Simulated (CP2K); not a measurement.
# PM3 run of CH6B2O (SMILES CBBO)

Aim: the energy change on altering one bond length of CH6B2O at PM3, from 2 runs. 

Program for the calculation: CP2K 2026.2.

## (1) Starting point

The species is CH6B2O (10 atoms), meant as a singlet with charge 0. As SMILES, `CBBO`. The coordinates come from a GFN2-xTB relaxation. This is one conformer, not always the lowest.

Bond lengths: C1–B2 1.580 Å, B2–B3 1.665 Å, B3–O4 1.344 Å, C1–H5 1.089 Å, C1–H6 1.087 Å, C1–H7 1.091 Å, B2–H8 1.178 Å, B3–H9 1.187 Å, O4–H10 0.958 Å. Some angles: C1–B2–B3 123.7°, B2–B3–O4 128.7°, C1–B2–H8 114.9°, B3–B2–H8 121.5°, B2–C1–H5 111.5°, B2–C1–H6 115.2°, B2–C1–H7 108.8°, B2–B3–H9 120.0°, O4–B3–H9 111.4°, B3–O4–H10 117.2°.

## (2) Energy and forces at PM3

molecule.inp reads:

```
&GLOBAL
 PROJECT molecule
 RUN_TYPE ENERGY_FORCE
 PRINT_LEVEL MEDIUM
&END

&FORCE_EVAL
 METHOD QS
 &DFT
  CHARGE 0
  MULTIPLICITY 1
  &QS
   METHOD PM3
   EPS_DEFAULT 1.0E-10
   &SE
    &COULOMB
     CUTOFF [angstrom] 50
     RC_RANGE [angstrom] 0
    &END
    &EXCHANGE
     CUTOFF [angstrom] 50
     RC_RANGE [angstrom] 0
    &END
   &END
  &END
  &POISSON
   PERIODIC NONE
   POISSON_SOLVER ANALYTIC
  &END
  &SCF
   SCF_GUESS ATOMIC
   EPS_SCF 1.0E-07
   MAX_SCF 100
   ADDED_MOS 2
   &DIAGONALIZATION
    ALGORITHM STANDARD
   &END
   &MIXING
    METHOD DIRECT_P_MIXING
    ALPHA 0.4
   &END
  &END
  &PRINT
   &MOMENTS
    PERIODIC F
    REFERENCE COM
    MAX_MOMENT 1
   &END
   &MO ON
    ENERGIES T
    OCCUPATION_NUMBERS T
    NDIGITS 6
    &EACH
     QS_SCF 0
    &END
    ADD_LAST NUMERIC
   &END
   &HIRSHFELD OFF
   &END
  &END
 &END
 &SUBSYS
  &CELL
   ABC [angstrom] 16.5 14.9 15.9
   PERIODIC NONE
  &END
  &COORD
   C     -1.157740     0.438660    -0.829420
   B     -0.103830    -0.597190    -0.270530
   B      0.776080    -0.358390     1.122990
   O      1.985240     0.211240     1.265170
   H     -2.107600    -0.042380    -1.060290
   H     -1.360280     1.288350    -0.181640
   H     -0.794560     0.832580    -1.780100
   H      0.004620    -1.584460    -0.904750
   H      0.345530    -0.725020     2.166830
   H      2.412560     0.536600     0.471750
  &END
  &TOPOLOGY
   &CENTER_COORDINATES
   &END
  &END
 &END
 &PRINT
  &FORCES ON
  &END
 &END
&END
```

Command:

```console
$ OMP_NUM_THREADS=1 cp2k.psmp molecule.inp > molecule.out
```

What it wrote:

```text
CP2K| version string:                                       CP2K version 2026.2
[...]
 GLOBAL| Method name                                                        CP2K
[...]
 GLOBAL| Run type                                                   ENERGY_FORCE
[...]
                             - Atoms:                                         10
[...]
                             - Spherical basis functions:                     22
[...]
 Number of electrons:                                                         22
[...]
     1 P_Mix/Diag. 0.40E+00    0.0     0.75552098       -17.2052842841 -1.72E+01
[...]
    27 DIIS/Diag.  0.89E-07    0.0     0.00000010       -22.8526591790 -2.84E-14
  *** SCF run converged in    27 steps ***
  Core-core repulsion energy [eV]:                           1154.87189843483952
  Core Hamiltonian energy [eV]:                              -960.10540483686111
  Two-electron integral energy [eV]:                        -1633.23794931921589
  Electronic energy [eV]:                                   -1776.72437949646883
  Total energy [eV]:                                         -621.85248106162953
  Atomic reference energy [eV]:                               618.55008440465315
  Heat of formation [kcal/mol]:                               -76.15508210186105
[...]
 SE_DIPOLE| Moment [Debye]         -0.02687696      -0.39701958       1.36407750
 SE_DIPOLE| Derivative [a.u.]       0.00000000       0.00000000       0.00000000
 ENERGY| Total FORCE_EVAL ( QS ) energy [hartree]            -22.852659178956142
 FORCES| Atomic forces [hartree/bohr]
 FORCES|   Atom     x               y               z               |f|
 FORCES|      1  1.14133039E-02 -5.35973894E-03  3.23114428E-03   1.30165510E-02
 FORCES|      2 -8.74277261E-03  1.77993572E-02  9.23540964E-03   2.18756938E-02
 FORCES|      3  4.73538804E-03  4.41980314E-03 -1.94276913E-02   2.04791051E-02
 FORCES|      4  2.62065110E-03  2.07925659E-03 -3.90291930E-03   5.14041820E-03
 FORCES|      5 -1.82204334E-03 -4.41726545E-03  3.23625357E-03   5.77108423E-03
 FORCES|      6  1.29737281E-03  4.03212495E-04  4.37964976E-03   4.58553035E-03
 FORCES|      7  4.38218687E-03  5.77918866E-04 -1.28694604E-03   4.60367051E-03
 FORCES|      8  6.07225308E-03 -5.70918359E-03  1.51350436E-03   8.47099346E-03
 FORCES|      9 -4.96474984E-03 -1.86325594E-03 -1.97779582E-03   5.65969434E-03
 FORCES|     10 -1.49915900E-02 -7.93010435E-03  4.99939082E-03   1.76812962E-02
 FORCES| Sum    -1.17961196E-16 -4.85722573E-16  5.55111512E-17
 FORCES| Total atomic force                                       5.02914257E-16
[...]
```

Wall time 1.2 s (1 thread of Intel Xeon Platinum 8259CL at 2.50GHz (Skylake/Cascade Lake), shared host); peak memory 0.19 GiB.

## (3) The distorted shape

molecule.inp reads:

```
&GLOBAL
  PROJECT_NAME molecule
  RUN_TYPE ENERGY_FORCE
  PRINT_LEVEL MEDIUM
&END GLOBAL

&FORCE_EVAL
  METHOD QUICKSTEP
  &DFT
    CHARGE 0
    MULTIPLICITY 1
    &QS
      METHOD PM3
      EPS_DEFAULT 1.0E-10
      &SE
        &COULOMB
          CUTOFF [angstrom] 50
          RC_RANGE [angstrom] 0
        &END COULOMB
        &EXCHANGE
          CUTOFF [angstrom] 50
          RC_RANGE [angstrom] 0
        &END EXCHANGE
      &END SE
    &END QS
    &POISSON
      PERIODIC NONE
      POISSON_SOLVER ANALYTIC
    &END POISSON
    &SCF
      SCF_GUESS ATOMIC
      EPS_SCF 1.0E-07
      MAX_SCF 100
      ADDED_MOS 2
      &DIAGONALIZATION
        ALGORITHM STANDARD
      &END DIAGONALIZATION
      &MIXING
        METHOD DIRECT_P_MIXING
        ALPHA 0.4
      &END MIXING
    &END SCF
    &PRINT
      &MOMENTS
        PERIODIC F
        REFERENCE COM
        MAX_MOMENT 1
      &END MOMENTS
      &MO ON
        ENERGIES T
        OCCUPATION_NUMBERS T
        NDIGITS 6
        &EACH
          QS_SCF 0
        &END EACH
        ADD_LAST NUMERIC
      &END MO
      &HIRSHFELD OFF
      &END HIRSHFELD
    &END PRINT
  &END DFT
  &SUBSYS
    &CELL
      ABC [angstrom] 16.5 14.9 15.8
      PERIODIC NONE
    &END CELL
    &COORD
      C     -1.200781     0.402009    -0.725071
      B     -0.146871    -0.633841    -0.166181
      B      0.733039    -0.395041     1.227339
      O      1.942199     0.174589     1.369519
      H     -2.150641    -0.079031    -0.955941
      H     -1.403321     1.251699    -0.077291
      H     -0.837601     0.795929    -1.675751
      H     -0.038421    -1.621111    -0.800401
      H      0.345530    -0.725020     2.166830
      H      2.369519     0.499949     0.576099
    &END COORD
    &TOPOLOGY
      &CENTER_COORDINATES
      &END CENTER_COORDINATES
    &END TOPOLOGY
  &END SUBSYS
  &PRINT
    &FORCES ON
    &END FORCES
  &END PRINT
&END FORCE_EVAL
```

Command:

```console
$ OMP_NUM_THREADS=1 cp2k.psmp -i molecule.inp -o molecule.out
```

What it wrote:

```text
CP2K| version string:                                       CP2K version 2026.2
[...]
 GLOBAL| Method name                                                        CP2K
[...]
 GLOBAL| Run type                                                   ENERGY_FORCE
[...]
                             - Atoms:                                         10
[...]
                             - Spherical basis functions:                     22
[...]
 Number of electrons:                                                         22
[...]
     1 P_Mix/Diag. 0.40E+00    0.0     0.75549835       -17.1668623158 -1.72E+01
[...]
    27 DIIS/Diag.  0.88E-07    0.0     0.00000010       -22.8441097445 -4.62E-14
  *** SCF run converged in    27 steps ***
  Core-core repulsion energy [eV]:                           1159.74671092372341
  Core Hamiltonian energy [eV]:                              -960.42996074143059
  Two-electron integral energy [eV]:                        -1641.87317860464532
  Electronic energy [eV]:                                   -1781.36655004375325
  Total energy [eV]:                                         -621.61983912002972
  Atomic reference energy [eV]:                               618.55008440465315
  Heat of formation [kcal/mol]:                               -70.79023105483741
[...]
 SE_DIPOLE| Moment [Debye]          0.01123313      -0.37090177       1.30903224
 SE_DIPOLE| Derivative [a.u.]       0.00000000       0.00000000       0.00000000
 ENERGY| Total FORCE_EVAL ( QS ) energy [hartree]            -22.844109744542010
 FORCES| Atomic forces [hartree/bohr]
 FORCES|   Atom     x               y               z               |f|
 FORCES|      1  1.13002702E-02 -5.33334240E-03  3.12680102E-03   1.28808979E-02
 FORCES|      2 -8.57771372E-03  1.78740030E-02  8.83312142E-03   2.17044049E-02
 FORCES|      3  3.71568703E-02  3.16520208E-02 -9.56796540E-02   1.07410798E-01
 FORCES|      4  1.72996020E-03  1.54702508E-03 -3.25716967E-03   3.99940035E-03
 FORCES|      5 -1.83106858E-03 -4.40602817E-03  3.23150170E-03   5.76268163E-03
 FORCES|      6  1.30718934E-03  3.96832274E-04  4.38046933E-03   4.58854349E-03
 FORCES|      7  4.38377540E-03  5.83616630E-04 -1.28147801E-03   4.60437629E-03
 FORCES|      8  6.01612570E-03 -5.74029103E-03  1.41935358E-03   8.43559567E-03
 FORCES|      9 -3.62712794E-02 -2.85760626E-02  7.45074153E-02   8.76558726E-02
 FORCES|     10 -1.52141294E-02 -7.99777365E-03  4.71963929E-03   1.78243966E-02
 FORCES| Sum     5.55111512E-17  2.08166817E-16  0.00000000E+00
 FORCES| Total atomic force                                       2.15441202E-16
[...]
```

Run time: 1.2 s. Hardware: 1 thread of Intel Xeon Platinum 8259CL at 2.50GHz (Skylake/Cascade Lake), shared host; peak memory 0.19 GiB.

## (4) Outcome

Level: PM3.

```
                                                         quantity           value
                                        first shape: total energy    -22.85266 Eh
                                       first shape: dipole moment          1.42 D
                                         first shape: HOMO energy       -10.34 eV
                                         first shape: LUMO energy         0.66 eV
                                       first shape: HOMO–LUMO gap        10.99 eV
           first shape: heat of formation at this unrelaxed shape  -76.2 kcal/mol
                            first shape: largest force on an atom      1.125 eV/Å
                                    distorted shape: total energy    -22.84411 Eh
                                   distorted shape: dipole moment          1.36 D
                                     distorted shape: HOMO energy       -10.35 eV
                                     distorted shape: LUMO energy         0.67 eV
                                   distorted shape: HOMO–LUMO gap        11.02 eV
       distorted shape: heat of formation at this unrelaxed shape  -70.8 kcal/mol
                        distorted shape: largest force on an atom      5.523 eV/Å
energy change with the B3–H9 bond shortened from 1.187 to 1.069 Å        0.233 eV
```

In words: With the B3–H9 bond shortened from 1.187 to 1.069 Å the energy rises by 0.23 eV (5.4 kcal/mol). The first shape isn't relaxed at this level, so the change isn't measured from a minimum. The largest force (first shape) is 1.12 eV/Å: the shape isn't a stationary point for this species at this level.
